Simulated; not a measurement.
# Rb2TlPd3: a short molecular-dynamics run

A trajectory of Rb2TlPd3, a partly substituted structure with 12 atoms that was not relaxed first: 60 steps of 0.5 fs at constant energy, with velocities drawn for 600 K.

Method: DFT PBEsol, plane waves, PAW, scalar-relativistic, no spin polarisation.

## 1. Starting point

The cell holds 12 atoms (Pd6Rb4Tl2): a = 5.428 Å, b = 6.637 Å, c = 8.685 Å, α = 90.03°, β = 89.96°, γ = 90.38°.

As a file:

```
Tl Pd Rb
1.0
     5.42800   -0.01828    0.00180
    -0.02178    6.63688   -0.00198
     0.00288   -0.00266    8.68520
Tl Pd Rb
2 6 4
Direct
  0.23772 0.53811 0.55514
  0.72647 0.49720 0.43075
  0.25437 0.23705 0.79099
  0.25174 0.75974 0.77218
  0.78103 0.79317 0.22387
  0.75998 0.21433 0.24036
  0.95042 0.00484 0.00677
  0.52246 0.97632 0.99881
  0.26291 0.98324 0.36169
  0.73455 0.97742 0.64132
  0.26250 0.48000 0.15000
  0.73575 0.53013 0.86622
```

## 2. Dynamics

Input file input.yaml:

```yaml
crystal:
  lattice:
    - [5.428001, -0.018282, 0.001803]
    - [-0.021776, 6.63688, -0.001981]
    - [0.002881, -0.002657, 8.685196]
  atoms:
    - { symbol: Tl, position: [0.237721, 0.538114, 0.555138] }
    - { symbol: Tl, position: [0.726466, 0.4972, 0.43075] }
    - { symbol: Pd, position: [0.254367, 0.237049, 0.790993] }
    - { symbol: Pd, position: [0.251742, 0.759744, 0.772179] }
    - { symbol: Pd, position: [0.78103, 0.793165, 0.223868] }
    - { symbol: Pd, position: [0.759978, 0.214326, 0.240359] }
    - { symbol: Pd, position: [0.950423, 0.00484, 0.006771] }
    - { symbol: Pd, position: [0.522459, 0.976317, 0.998807] }
    - { symbol: Rb, position: [0.262911, 0.983244, 0.361695] }
    - { symbol: Rb, position: [0.734554, 0.977422, 0.641321] }
    - { symbol: Rb, position: [0.262499, 0.480002, 0.150004] }
    - { symbol: Rb, position: [0.735754, 0.530127, 0.866224] }
kpoints:
  mp_grid: { grid: [3, 2, 2] }
magnetization:
  spin_polarized: false
scf:
  occupations: { method: cold, width: 0.15 }
hamiltonian:
  pseudopotentials: { kind: paw }
  xc: pbesol
basis:
  ecutwfc: 420
md:
  timestep: 0.5
  n_steps: 60
  ensemble: nve
  temperature: 600.0
  initial_velocities: maxwell_boltzmann
  seed: 178430
```

Run with:

```bash
dft run input.yaml --threads 2 --pin off --max-ram 2560MiB --backend cpu --events-out ev --progress --plain --runs-dir out
```

Log, cut to the lines that bear on the results:

```text
Warning: md: disabling space-group detection — thermal motion breaks the input geometry's symmetry, so no spatial operation reduces the k-mesh or symmetrises the density; time reversal is kept, so that k and −k are solved as one point where they differ and the mesh holds both, and exact [...]
Warning: RAYON_NUM_THREADS=2 ignored (pool sized by the plan → 2); use --threads N
[...]
Pseudopotentials: kind: paw
Pseudopotential: Tl, paw, valence charge 13, recommended cutoff 420 eV (normal), Tl.paw
Pseudopotential: Pd, paw, valence charge 18, recommended cutoff 420 eV (normal), Pd.paw
Pseudopotential: Rb, paw, valence charge 9, recommended cutoff 420 eV (normal), Rb.paw
Functional definition: PBEsol
[...]
Crystal: 12 atoms, lattice volume = 312.881 Å³
Basis set: ecut = 420 eV, 6099 PW (Γ), exchange–correlation on 80×90×120 points (8 copies of the dense FFT grid, shifted against one another)
Bands: 102, of which v1, the nominal top of the filled ones, is band 85 counted from 1 (84 counted from 0)
Symmetry: 1 space group operations
k-points: 8 of 12 (time reversal used)
[...]
SCF iter   1: F=—  HF=-76896.328835 eV  |F-HF|=—  |Δ(HF+E_count)|=         —  Δρ=1.18e-2  dr2=7.36e-1  ethr=1.77e-3  ⟨swp⟩=6.5  Hψ=3153  notcnv=0  defer=2
[...]
md step     0: t =     0.00 fs  T =   600.0 K  F+E_penalty+E_count = -76896.21502777 eV  E_kin = 0.853116 eV  conserved = -76895.36191178 eV  (13 SCF iters)
[...]
md step     1: t =     0.50 fs  T =   604.7 K  F+E_penalty+E_count = -76896.22168501 eV  E_kin = 0.859773 eV  conserved = -76895.36191244 eV  (8 SCF iters)
[...]
SCF iter   7: F=—  HF=-76896.229303 eV  |F-HF|=—  |Δ(HF+E_count)|=   1.33e-8  S|Δr|=    0.00e0  Δρ=1.16e-6  dr2=1.28e-8  ethr=4.25e-11  ⟨swp⟩=2.9  Hψ=1295  notcnv=0
```

## 3. The output, continued

The log, continued, cut to the lines that bear on the results:

```text
SCF iter   8: F=-76896.229303 eV  HF=-76896.229303 eV  |F-HF|=1.51e-9  |Δ(HF+E_count)|=   2.52e-9  S|Δr|=    0.00e0  Δρ=6.76e-7  dr2=2.01e-9  ethr=7.06e-12  ⟨swp⟩=4.0  Hψ=2407  notcnv=0
[...]
md step     2: t =     1.00 fs  T =   610.0 K  F+E_penalty+E_count = -76896.22930292 eV  E_kin = 0.867390 eV  conserved = -76895.36191312 eV  (8 SCF iters)
[...]
md step    16: t =     8.00 fs  T =   748.3 K  F+E_penalty+E_count = -76896.42586162 eV  E_kin = 1.063926 eV  conserved = -76895.36193601 eV  (2 SCF iters)
[...]
md step    30: t =    15.00 fs  T =   962.1 K  F+E_penalty+E_count = -76896.72995322 eV  E_kin = 1.367982 eV  conserved = -76895.36197114 eV  (9 SCF iters)
[...]
md step    44: t =    22.00 fs  T =  1175.1 K  F+E_penalty+E_count = -76897.03289468 eV  E_kin = 1.670892 eV  conserved = -76895.36200297 eV  (2 SCF iters)
[...]
Entropy (-TS):   -0.015814 eV (-1.318 meV/atom)
Fermi energy:    9.841380 eV
Step filling:    the computed levels leave a gap of 0.0339 eV = 0.2 smearing widths at the electron count; against every level under it full and every level over it empty, smearing changes F+E_penalty+E_count by -4.179 meV and its σ→0 estimate by +1.093 meV
[...]
--- Forces (eV/Å), atoms counted from 1 ---
  atom   1  Tl    -0.24498474    -0.59279097     1.17030150
  atom   2  Tl     0.19216245     0.08534325    -0.19564284
  atom   3  Pd     0.00648536    -0.34357175    -0.14405709
  atom   4  Pd    -0.56880574     0.14128086    -0.09526850
  atom   5  Pd    -0.29522051    -0.21542480     0.06747570
  atom   6  Pd    -0.03049153    -0.59461970    -0.50310618
  atom   7  Pd     1.36105761     0.00809622    -0.64916643
  atom   8  Pd    -0.47398621     0.91997044     0.74979975
[...]
--- MD trajectory: 60 steps, t = 0.0 → 30.0 fs ---
  final state: T = 1331.3 K   F+E_penalty+E_count = -76897.25496822 eV   E_kin = 1.892944 eV
  conserved energy: peak-to-peak 1.129e-4 eV (9.406e-6 eV/atom) over 30.0 fs
```

It took 6.6 min on 2 threads of Intel Xeon Platinum 8259CL at 2.50GHz (Skylake/Cascade Lake), shared host; peak memory 0.91 GiB.

## 4. Frames and traces

One step in 5; energies are changes from step 0; msd is the mean square displacement from the start, the centre of mass held:

| time (fs) | T (K) | potential energy change (meV/atom) | total energy change (meV/atom) | msd Pd (Å²) | msd Rb (Å²) | msd Tl (Å²) |
| --- | --- | --- | --- | --- | --- | --- |
| 0.0 | 600 | 0.0 | 0.00 | 0.000 | 0.000 | 0.000 |
| 2.5 | 630 | -3.6 | 0.00 | 0.000 | 0.000 | 0.000 |
| 5.0 | 676 | -9.0 | 0.00 | 0.000 | 0.000 | 0.000 |
| 7.5 | 735 | -16.0 | 0.00 | 0.001 | 0.001 | 0.000 |
| 10.0 | 805 | -24.3 | 0.00 | 0.002 | 0.001 | 0.001 |
| 12.5 | 882 | -33.4 | 0.00 | 0.003 | 0.002 | 0.001 |
| 15.0 | 962 | -42.9 | 0.00 | 0.005 | 0.002 | 0.001 |
| 17.5 | 1042 | -52.4 | -0.01 | 0.007 | 0.003 | 0.002 |
| 20.0 | 1119 | -61.5 | -0.01 | 0.010 | 0.004 | 0.003 |
| 22.5 | 1188 | -69.7 | -0.01 | 0.013 | 0.005 | 0.003 |
| 25.0 | 1248 | -76.8 | -0.01 | 0.017 | 0.006 | 0.004 |
| 27.5 | 1297 | -82.6 | -0.01 | 0.021 | 0.007 | 0.005 |
| 30.0 | 1331 | -86.7 | -0.01 | 0.027 | 0.008 | 0.006 |

time (fs), T (K) and a bar:
```
      0.0        600 
      1.5        616 #
      2.5        630 #
      4.0        656 ##
      5.0        676 ###
      6.5        710 #####
      8.0        748 ######
      9.0        776 #######
     10.5        820 #########
     11.5        850 ##########
     13.0        898 ############
     14.5        946 ##############
     15.5        978 ################
     17.0       1026 #################
     18.5       1073 ###################
     19.5       1104 #####################
     21.0       1148 ######################
     22.0       1175 ########################
     23.5       1214 #########################
     25.0       1248 ###########################
     26.0       1269 ###########################
     27.5       1297 #############################
     28.5       1312 #############################
     30.0       1331 ##############################
```

Pair distribution over the second half of the run:

| r (Å) | g Pd–Pd |
| --- | --- |
| 0.68 | 0.00 |
| 0.84 | 0.00 |
| 1.00 | 0.00 |
| 1.16 | 0.00 |
| 1.32 | 0.00 |
| 1.48 | 0.00 |
| 1.64 | 0.00 |
| 1.80 | 0.00 |
| 1.96 | 0.00 |
| 2.12 | 0.00 |
| 2.28 | 0.12 |
| 2.44 | 2.10 |
| 2.60 | 2.62 |

## 5. Frames from the trajectory

Extended XYZ, with forces in eV/Å:

```xyz
12
Lattice="5.428 -0.018 0.002 -0.022 6.637 -0.002 0.003 -0.003 8.685" Properties=species:S:1:pos:R:3:forces:R:3 pbc="T T T" time_fs=4.0 T=656 dE=-0.0793
Tl    1.288    3.566    4.816   -0.333   -1.849   -0.752
Tl    3.944    3.287    3.744    0.253    0.461    0.299
Pd    1.371    1.559    6.881   -0.143   -0.611    0.299
Pd    1.347    5.063    6.711   -0.209    2.164    2.487
Pd    4.219    5.259    1.943   -0.478   -0.151    0.438
Pd    4.113    1.409    2.081    0.003   -1.208   -0.990
Pd    5.153    0.016    0.062    3.990    0.589   -1.130
Pd    2.813    6.450    8.669   -3.440    0.207   -0.259
Rb    1.417    6.505    3.138   -0.022    0.398   -0.027
Rb    3.970    6.474    5.565    0.251    0.447   -0.101
Rb    1.404    3.168    1.308   -0.108    0.018   -0.586
Rb    3.983    3.506    7.523    0.237   -0.463    0.322
12
Lattice="5.428 -0.018 0.002 -0.022 6.637 -0.002 0.003 -0.003 8.685" Properties=species:S:1:pos:R:3:forces:R:3 pbc="T T T" time_fs=7.5 T=735 dE=-0.1920
Tl    1.294    3.565    4.812   -0.317   -1.652   -0.424
Tl    3.952    3.288    3.747    0.253    0.432    0.244
Pd    1.365    1.551    6.892   -0.133   -0.615    0.262
Pd    1.343    5.090    6.718   -0.233    1.923    2.165
Pd    4.215    5.268    1.943   -0.474   -0.200    0.464
Pd    4.106    1.408    2.073   -0.002   -1.151   -0.929
Pd    5.152    0.018    0.061    3.866    0.583   -1.153
Pd    2.805    6.435    8.665   -3.287    0.252   -0.222
Rb    1.426    6.493    3.136   -0.055    0.417   -0.031
Rb    3.973    6.476    5.562    0.245    0.449   -0.098
Rb    1.395    3.157    1.312   -0.090    0.025   -0.591
Rb    3.982    3.508    7.524    0.227   -0.463    0.311
12
Lattice="5.428 -0.018 0.002 -0.022 6.637 -0.002 0.003 -0.003 8.685" Properties=species:S:1:pos:R:3:forces:R:3 pbc="T T T" time_fs=11.0 T=835 dE=-0.3341
Tl    1.300    3.563    4.807   -0.303   -1.447   -0.097
Tl    3.961    3.290    3.749    0.251    0.392    0.183
Pd    1.359    1.543    6.902   -0.122   -0.614    0.222
Pd    1.338    5.119    6.728   -0.260    1.665    1.826
Pd    4.210    5.277    1.943   -0.462   -0.229    0.461
Pd    4.099    1.406    2.064   -0.008   -1.083   -0.864
Pd    5.155    0.021    0.059    3.621    0.546   -1.153
Pd    2.793    6.421    8.660   -3.010    0.315   -0.157
Rb    1.435    6.481    3.135   -0.089    0.433   -0.034
Rb    3.976    6.479    5.558    0.238    0.450   -0.093
Rb    1.385    3.146    1.316   -0.072    0.032   -0.593
Rb    3.982    3.509    7.525    0.217   -0.459    0.299
12
Lattice="5.428 -0.018 0.002 -0.022 6.637 -0.002 0.003 -0.003 8.685" Properties=species:S:1:pos:R:3:forces:R:3 pbc="T T T" time_fs=15.0 T=962 dE=-0.5149
Tl    1.307    3.559    4.801   -0.289   -1.219    0.254
Tl    3.972    3.292    3.752    0.247    0.336    0.108
Pd    1.352    1.533    6.915   -0.107   -0.602    0.169
Pd    1.332    5.154    6.741   -0.298    1.361    1.432
Pd    4.204    5.286    1.944   -0.441   -0.243    0.423
Pd    4.092    1.403    2.053   -0.016   -0.995   -0.787
Pd    5.164    0.025    0.056    3.228    0.469   -1.122
Pd    2.776    6.405    8.654   -2.574    0.409   -0.047
Rb    1.446    6.469    3.133   -0.129    0.449   -0.037
Rb    3.979    6.483    5.553    0.226    0.448   -0.084
Rb    1.374    3.133    1.319   -0.051    0.040   -0.592
Rb    3.982    3.510    7.526    0.204   -0.451    0.284
12
Lattice="5.428 -0.018 0.002 -0.022 6.637 -0.002 0.003 -0.003 8.685" Properties=species:S:1:pos:R:3:forces:R:3 pbc="T T T" time_fs=19.0 T=1089 dE=-0.6951
Tl    1.314    3.555    4.796   -0.277   -1.013    0.564
Tl    3.982    3.294    3.756    0.239    0.272    0.029
Pd    1.345    1.521    6.928   -0.088   -0.574    0.106
Pd    1.326    5.191    6.757   -0.348    1.052    1.038
Pd    4.197    5.295    1.945   -0.412   -0.242    0.353
Pd    4.084    1.398    2.041   -0.024   -0.897   -0.709
Pd    5.178    0.030    0.051    2.759    0.363   -1.054
Pd    2.755    6.389    8.649   -2.053    0.524    0.104
Rb    1.456    6.457    3.130   -0.170    0.462   -0.038
Rb    3.983    6.488    5.549    0.213    0.444   -0.073
Rb    1.363    3.121    1.321   -0.030    0.050   -0.587
Rb    3.982    3.510    7.528    0.191   -0.441    0.269
12
Lattice="5.428 -0.018 0.002 -0.022 6.637 -0.002 0.003 -0.003 8.685" Properties=species:S:1:pos:R:3:forces:R:3 pbc="T T T" time_fs=22.5 T=1188 dE=-0.8367
Tl    1.320    3.551    4.791   -0.267   -0.854    0.796
Tl    3.992    3.296    3.758    0.229    0.212   -0.042
Pd    1.338    1.511    6.939   -0.066   -0.530    0.041
Pd    1.320    5.225    6.772   -0.403    0.776    0.690
Pd    4.191    5.303    1.947   -0.380   -0.233    0.273
Pd    4.077    1.392    2.029   -0.029   -0.806   -0.641
Pd    5.193    0.034    0.045    2.319    0.254   -0.962
Pd    2.734    6.376    8.644   -1.561    0.640    0.272
Rb    1.464    6.447    3.129   -0.206    0.471   -0.037
Rb    3.987    6.493    5.544    0.198    0.438   -0.063
Rb    1.353    3.110    1.321   -0.011    0.059   -0.580
Rb    3.982    3.510    7.530    0.179   -0.429    0.256
12
Lattice="5.428 -0.018 0.002 -0.022 6.637 -0.002 0.003 -0.003 8.685" Properties=species:S:1:pos:R:3:forces:R:3 pbc="T T T" time_fs=26.0 T=1269 dE=-0.9518
Tl    1.325    3.546    4.787   -0.257   -0.719    0.991
Tl    4.001    3.298    3.761    0.214    0.152   -0.114
Pd    1.331    1.500    6.950   -0.037   -0.461   -0.037
Pd    1.314    5.260    6.788   -0.473    0.490    0.334
Pd    4.184    5.310    1.949   -0.343   -0.223    0.180
Pd    4.070    1.386    2.017   -0.031   -0.709   -0.575
Pd    5.211    0.039    0.038    1.871    0.139   -0.836
Pd    2.712    6.364    8.639   -1.055    0.766    0.474
Rb    1.472    6.438    3.127   -0.243    0.479   -0.035
Rb    3.991    6.499    5.540    0.182    0.432   -0.053
Rb    1.343    3.100    1.321    0.007    0.069   -0.571
Rb    3.983    3.509    7.532    0.167   -0.415    0.242
12
Lattice="5.428 -0.018 0.002 -0.022 6.637 -0.002 0.003 -0.003 8.685" Properties=species:S:1:pos:R:3:forces:R:3 pbc="T T T" time_fs=30.0 T=1331 dE=-1.0399
Tl    1.331    3.540    4.783   -0.245   -0.593    1.170
Tl    4.012    3.301    3.764    0.192    0.085   -0.196
Pd    1.324    1.487    6.963    0.006   -0.344   -0.144
Pd    1.306    5.300    6.806   -0.569    0.141   -0.095
Pd    4.176    5.318    1.951   -0.295   -0.215    0.067
Pd    4.062    1.377    2.002   -0.030   -0.595   -0.503
Pd    5.234    0.044    0.029    1.361    0.008   -0.649
Pd    2.684    6.351    8.635   -0.474    0.920    0.750
Rb    1.481    6.429    3.124   -0.286    0.485   -0.029
Rb    3.996    6.506    5.535    0.160    0.422   -0.042
Rb    1.332    3.087    1.320    0.027    0.081   -0.557
Rb    3.984    3.507    7.535    0.152   -0.397    0.228
```

## 6. Summary of results

```
                             quantity                            value
                               length               60 steps of 0.5 fs
     temperature, first and last step                   600 and 1331 K
             temperature, second half  mean 1173 K, from 962 to 1331 K
        potential energy, second half      -68 meV/atom from the start
   largest change of the total energy                    0.01 meV/atom
mean square displacement, second half  Pd 0.014, Rb 0.005, Tl 0.003 Å²
```

**Reading.** The temperature starts at 600 K and averages 1173 K in the second half, where it still rises, from 962 to 1331 K; the start was no minimum (force components up to 4.0 eV/Å), and the potential energy that it sheds (68 meV/atom) turns into motion. The total energy strays from its start by at most 0.01 meV/atom, under 0.1 % of the mean kinetic energy, which is good for a step of 0.5 fs. No atom gets farther than 0.29 Å from its start, with the drift of the whole removed, against a typical distance of 2.5 Å between sites at the start. 30 fs on 12 atoms is far too short and small for converged averages. The k-mesh is coarse for this cell.
